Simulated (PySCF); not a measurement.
# C5H5F5: runs on many settings, part 2 of 2

PySCF 2.14.0. Atoms count from 0. Earlier steps stand in the parts before.

### 6 Spin-spin couplings: KT3/3-21G

The job: settings as JSON, then the geometry in Å.

```
{"job": {"kind": "j", "xc": "KT3", "basis": "3-21G", "scf": {"level_shift": 0.2, "guess": "sap"}}, "charge": 0, "multiplicity": 1}
F     -2.211650    -1.346835     0.424733
C     -1.939189    -0.273698    -0.323942
F     -1.601121    -0.716535    -1.538221
F     -3.059473     0.429496    -0.447819
C     -0.777563     0.547147     0.298070
F     -0.569866     1.627123    -0.491940
F     -1.216464     1.038042     1.488471
C      0.463508    -0.287284     0.472055
C      1.413529    -0.433027    -0.681569
C      1.801716     0.395365     0.499296
H      0.289073    -1.129559     1.129114
H      1.165595     0.071966    -1.602587
H      1.879503    -1.395325    -0.820460
H      1.818645     1.468089     0.386394
H      2.539342     0.013024     1.186493
```

Method: KT3/3-21G indirect spin-spin coupling, non-relativistic, gas phase.

What it wrote:

```text
final grid: 140920 points
cycle   1  E = -667.5875741519  dE =  2.309e+01  |g| = 7.963e+00  |ddm| = 2.224e+01
cycle   2  E = -439.2081425697  dE =  2.284e+02  |g| = 1.669e+01  |ddm| = 8.527e+01
cycle   3  E = -671.6377131539  dE = -2.324e+02  |g| = 7.136e+00  |ddm| = 7.925e+01
cycle   4  E = -691.8443769019  dE = -2.021e+01  |g| = 4.860e+00  |ddm| = 1.350e+01
cycle   5  E = -696.1099659449  dE = -4.266e+00  |g| = 2.495e+00  |ddm| = 3.908e+00
cycle   6  E = -697.0819015619  dE = -9.719e-01  |g| = 1.649e+00  |ddm| = 2.026e+00
cycle   7  E = -697.5747559179  dE = -4.929e-01  |g| = 1.021e+00  |ddm| = 2.172e+00
cycle   8  E = -697.7797317837  dE = -2.050e-01  |g| = 3.826e-01  |ddm| = 8.968e-01
cycle   9  E = -697.8133923094  dE = -3.366e-02  |g| = 1.981e-01  |ddm| = 4.420e-01
cycle  10  E = -697.8215728582  dE = -8.181e-03  |g| = 6.157e-02  |ddm| = 2.288e-01
cycle  11  E = -697.8225889380  dE = -1.016e-03  |g| = 1.795e-02  |ddm| = 9.773e-02
cycle  12  E = -697.8226595211  dE = -7.058e-05  |g| = 4.431e-03  |ddm| = 2.886e-02
cycle  13  E = -697.8226645013  dE = -4.980e-06  |g| = 1.740e-03  |ddm| = 7.258e-03
cycle  14  E = -697.8226650230  dE = -5.217e-07  |g| = 5.283e-04  |ddm| = 2.129e-03
cycle  15  E = -697.8226650887  dE = -6.567e-08  |g| = 1.129e-04  |ddm| = 7.577e-04
cycle  16  E = -697.8226650917  dE = -2.992e-09  |g| = 8.276e-05  |ddm| = 2.312e-04
cycle  17  E = -697.8226650928  dE = -1.138e-09  |g| = 1.969e-05  |ddm| = 7.161e-05
cycle  18  E = -697.8226650930  dE = -1.060e-10  |g| = 6.288e-06  |ddm| = 2.930e-05
level shift removed, Fock matrix diagonalised once more
converged SCF energy = -697.8226650930

Indirect spin-spin couplings (Hz)
  i      j    bonds     total        FC       PSO       DSO        SD
  0 F    1 C    1   -321.364  -304.080   -24.244     1.856     5.104
  0 F    2 F    2     56.208    16.207   -14.606     0.471    54.137
  0 F    3 F    2     37.565    14.506   -27.660     0.407    50.312
  0 F    4 C    2     29.109    28.483    -0.566     0.442     0.750
  0 F    5 F    3     31.551     2.569    10.259    -1.236    19.959
  0 F    6 F    3     -8.880     1.343    -8.993     0.539    -1.769
  0 F    7 C    3     -1.473    -1.551    -0.091     0.283    -0.113
  0 F   10 H    4      3.131     2.408    -0.962     1.782    -0.097
  0 F   13 H    5     -0.279     0.062     0.674    -1.001    -0.013
  0 F   14 H    5     -0.204     0.061     0.397    -0.649    -0.013
  1 C    2 F    1   -324.264  -306.449   -24.699     1.870     5.014
  1 C    3 F    1   -327.419  -307.147   -26.380     1.871     4.237
  1 C    5 F    2     26.086    25.645    -0.942     0.539     0.844
  1 C    6 F    2     26.377    25.761    -0.809     0.524     0.901
  1 C   10 H    3      0.220    -0.072    -0.074     0.366         -
  1 C   11 H    4      0.522     0.393    -0.062     0.190         -
  1 C   13 H    4     -0.571    -0.544     0.106    -0.133         -
  1 C   14 H    4      0.176     0.247     0.134    -0.206         -
  2 F    3 F    2     35.389    13.183   -28.806     0.438    50.573
  2 F    4 C    2     27.649    26.976    -0.552     0.452     0.773
  2 F    5 F    3     -9.128     1.375   -10.191     0.666    -0.979
  2 F    6 F    3     32.224     1.369    11.204    -1.250    20.902
  2 F    7 C    3     -1.094    -1.206    -0.087     0.247    -0.048
  2 F    8 C    4      1.270     1.448    -0.450     0.250     0.022
  2 F    9 C    4      0.548     0.659     0.105    -0.151    -0.065
  2 F   10 H    4      0.644     0.220     0.642    -0.044    -0.173
  2 F   11 H    5      1.815     1.283    -1.057     1.525     0.063
  2 F   12 H    5     -0.186    -0.114    -0.306     0.217     0.017
  2 F   13 H    5     -0.326    -0.044     0.395    -0.654    -0.022
  3 F    4 C    2     24.963    21.679     0.592     0.373     2.320
  3 F    5 F    3    -10.257    -1.205    -9.839     0.621     0.166
  3 F    6 F    3     -8.786    -0.189    -9.861     0.624     0.640
  3 F    7 C    3      2.926     2.115     0.667    -0.248     0.392
  3 F    8 C    4     -0.338    -0.252     0.213    -0.238    -0.061
  3 F    9 C    4      0.895     0.680     0.351    -0.280     0.145
  3 F   10 H    4     -1.322    -0.773     0.688    -1.152    -0.085
  3 F   11 H    5      0.824     0.975     0.546    -0.634    -0.063
  3 F   12 H    5     -0.591    -0.047     0.586    -1.118    -0.012
  3 F   13 H    5     -0.433    -0.185     0.663    -0.896    -0.016
  3 F   14 H    5      0.210     0.566     0.717    -1.148     0.075
  4 C    5 F    1   -295.142  -293.902   -10.952     1.740     7.972
  4 C    6 F    1   -303.818  -303.159   -10.474     1.699     8.116
  4 C   10 H    2      0.747     0.493    -0.152     0.406         -
  4 C   11 H    3      3.153     2.885    -0.086     0.354         -
  4 C   12 H    3      2.621     2.678     0.118    -0.175         -
  4 C   13 H    3      4.301     4.126    -0.139     0.315         -
  4 C   14 H    3      1.846     1.907     0.130    -0.191         -
  5 F    6 F    2    236.365    40.070   107.959     0.597    87.739
  5 F    7 C    2     16.465    17.070    -1.742     0.238     0.899
  5 F    8 C    3     -0.164    -0.095    -0.123     0.175    -0.121
  5 F    9 C    3      1.449     1.852    -0.560     0.171    -0.013
  5 F   10 H    3      8.667    10.468    -0.062    -1.645    -0.093
  5 F   11 H    4      2.499     1.550    -0.614     1.698    -0.135
  5 F   12 H    4     -0.232     0.068     0.889    -1.124    -0.065
  5 F   13 H    4      1.591     1.154    -1.160     1.667    -0.071
  5 F   14 H    4     -0.379     0.286     0.535    -1.118    -0.083
  6 F    7 C    2     20.248    19.613    -0.634     0.267     1.002
  6 F    8 C    3      3.551     3.948    -0.294    -0.264     0.162
  6 F    9 C    3      0.487     0.706    -0.177     0.010    -0.053
  6 F   10 H    3      0.284    -1.538     1.521     0.539    -0.237
  6 F   11 H    4     -2.613    -1.360     0.192    -1.114    -0.331
  6 F   12 H    4      1.338     1.448     0.782    -1.274     0.381
  6 F   13 H    4      1.467     0.737     0.652     0.276    -0.198
  6 F   14 H    4      0.654     1.107     0.206    -0.516    -0.143
  7 C   10 H    1    127.190   125.019     0.721     1.450         -
  7 C   11 H    2     -3.181    -3.268     0.129    -0.042         -
  7 C   12 H    2     -2.693    -2.753     0.150    -0.091         -
  7 C   13 H    2     -3.277    -3.355     0.146    -0.068         -
  7 C   14 H    2     -2.606    -2.655     0.156    -0.107         -
  8 C   10 H    2     -2.611    -2.651     0.190    -0.150         -
  8 C   11 H    1    126.414   124.658     0.680     1.076         -
  8 C   12 H    1    124.023   122.301     0.746     0.976         -
  8 C   13 H    2     -3.114    -3.047     0.142    -0.208         -
  8 C   14 H    2     -3.006    -2.900     0.167    -0.273         -
  9 C   10 H    2     -2.706    -2.735     0.188    -0.159         -
  9 C   11 H    2     -2.960    -2.903     0.145    -0.202         -
  9 C   12 H    2     -3.107    -2.997     0.162    -0.272         -
  9 C   13 H    1    125.679   123.955     0.697     1.027         -
  9 C   14 H    1    125.012   123.311     0.757     0.945         -
 10 H   11 H    3      3.175     4.430     0.976    -2.231         -
 10 H   12 H    3      7.580     7.423    -0.005     0.162         -
 10 H   13 H    3      2.978     4.259     0.994    -2.275         -
 10 H   14 H    3      7.386     7.257     0.001     0.128         -
 11 H   12 H    2    -10.643    -9.402     1.129    -2.370         -
 11 H   13 H    3      8.751     8.673    -0.043     0.121         -
 11 H   14 H    3      4.560     6.068     0.997    -2.505         -
 12 H   13 H    3      4.318     5.846     1.001    -2.529         -
 12 H   14 H    3      7.814     8.011     0.098    -0.295         -
 13 H   14 H    2    -10.645    -9.296     1.177    -2.525         -
```

Wall time 26 s (1 thread of Arm Neoverse V1, shared host).

The basis is not made for couplings: without tight functions at the nuclei these values are rough.

A choice of the couplings up to four bonds, sorted by the number of bonds, with means over like pairs; isotopes 13C, 19F, 1H:

| pair | bonds | J (Hz) | Fermi contact (Hz) | dihedral (°) |
| --- | --- | --- | --- | --- |
| F0–C1 | 1 | -324.3 | -305.9 | – |
| C4–F5 | 1 | -299.5 | -298.5 | – |
| C7–H10 | 1 | 127.2 | 125.0 | – |
| C8–H11 | 1 | 126.0 | 124.3 | – |
| C8–H12 | 1 | 124.5 | 122.8 | – |
| F5–F6 | 2 | 236.4 | 40.1 | – |
| F0–F2 | 2 | 43.1 | 14.6 | – |
| F0–C4 | 2 | 27.2 | 25.7 | – |
| C1–F5 | 2 | 26.2 | 25.7 | – |
| F5–C7 | 2 | 18.4 | 18.3 | – |
| H11–H12 | 2 | -10.6 | -9.3 | – |
| C7–H11 | 2 | -3.2 | -3.3 | – |
| C8–H14 | 2 | -3.1 | -2.9 | – |
| C8–H13 | 2 | -3.0 | -3.0 | – |
| H11–H13 | 3 | 8.8 | 8.7 | 0 |
| H12–H14 | 3 | 7.8 | 8.0 | 0 |
| H10–H12 | 3 | 7.5 | 7.3 | 1 |
| F5–H10 | 3 | 4.5 | 4.5 | – |
| F0–F5 | 3 | 4.5 | 0.9 | – |
| H11–H14 | 3 | 4.4 | 6.0 | -146 |
| C4–H11 | 3 | 3.7 | 3.5 | 0 |
| H10–H11 | 3 | 3.1 | 4.3 | 143 |
| F5–C9 | 3 | 2.5 | 2.9 | – |
| F5–H11 | 4 | 2.0 | 1.1 | – |

The spin-dipole term was solved for some atoms only; pairs without it lack that part.

The response was solved for the nuclei of F, H alone, so couplings that need other nuclei can be missing.

Shifts (OLYP/IGLO-II, unscaled) and these couplings together give the proton spectrum at 400 MHz below.

1H NMR δ 1.38 (ttt, J = 7.5, 4.5, 3.1 Hz, 1H), 0.82 (m, 2H), 0.62 (m, 2H).

### 7 Run by run: NMR shifts

Isotropic shieldings (ppm) of some atoms, chosen among heavy atoms and hydrogens apart, means over like atoms, with basis size and wall time:

| run | C1 | C4 | C7 | H10 | H11 | F0 | F5 | functions | time |
| --- | --- | --- | --- | --- | --- | --- | --- | --- | --- |
| OLYP/IGLO-II | 55.6 | 62.0 | 170.2 | 30.76 | 31.32 | 261.9 | 303.1 | 250 | 50 s |
| B97-D/3-21G in benzene | 81.3 | 87.6 | 188.6 | 31.86 | 32.22 | 304.4 | 341.7 | 100 | 9.4 s |

### 8 Comparing the runs: electronic excitations

Excitations and ground-state properties, with basis size and wall time:

| run | lowest singlet (eV) | brightest (eV) | f | gap (eV) | α (Å³) | μ (D) | functions | time |
| --- | --- | --- | --- | --- | --- | --- | --- | --- |
| PBE0/pcSseg-0 | 9.69 | 10.11 | 0.021 | 11.22 | 6.62 | 2.77 | 100 | 10 s |
| revPBE/def2-SVPD | 7.79 | 8.19 | 0.011 | 7.73 | 9.48 | 2.62 | 255 | 53 s |

### 9 Results

What follows sums up all 2 parts.

| quantity | value |
| --- | --- |
| 13C shifts against TMS (OLYP/IGLO-II, means over atoms taken as alike) | 130.5, 124.1, 15.9, 5.1 ppm |
| 1H shifts against TMS (OLYP/IGLO-II, means over atoms taken as alike) | 1.38, 0.82, 0.62 ppm |
| 19F shifts against CFCl3 (OLYP/IGLO-II, means over atoms taken as alike) | -103.4, -144.6 ppm |
| lowest singlet (PBE0/pcSseg-0) | 9.69 eV (128 nm), f = 0.007 |
| brightest single state of those computed | state 3, 10.11 eV, f = 0.021 |
| lowest triplet | 9.16 eV |
| largest coupling of the table (KT3/3-21G) | 1J(F,C) F0–C1, -324.3 Hz |
| range of the shielding of F0 | 261.9 to 304.4 ppm |
| range of the lowest singlet | 7.79 to 9.69 eV |

In words: Single values in the summary come from the first run of each kind that ended normally (OLYP/IGLO-II; PBE0/pcSseg-0; KT3/3-21G), which need not be the best level. The lowest singlet, at 9.69 eV, is HOMO→LUMO 0.93 and is weak; of the 3 states computed, the strongest absorption comes from state 3 at 10.11 eV (the last computed, so partners may be missing). The lowest triplet lies 0.54 eV below the lowest singlet. States above −ε(HOMO) lie where TDDFT describes them poorly and they hang on the basis; the brightest is among them. The basis of PBE0/pcSseg-0 has no diffuse functions, so Rydberg states are missing and the high states are unreliable. Of the pairs tabulated at KT3/3-21G, F0–C1 (mean over like pairs) couples most strongly (-324.3 Hz; Fermi contact -305.9 Hz). Couplings across rotatable bonds belong to this one conformer; where others are populated, the observed values are averages. Density functionals describe couplings to fluorine poorly, F–F couplings above all, so those rows are rough. In ppm, F0 (with its like atoms) moves most: its shielding spreads over 42.5 ppm, from 261.9 (OLYP/IGLO-II) to 304.4 (B97-D/3-21G in benzene). The lowest singlet runs from 7.79 eV (revPBE/def2-SVPD) to 9.69 eV (PBE0/pcSseg-0), while the orbital gap spans 7.73 to 11.22 eV. The lowest state need not be the same one in every run. The runs solved for a few states only, so the brightest column depends on that window. Couplings from bases without tight functions are rough.
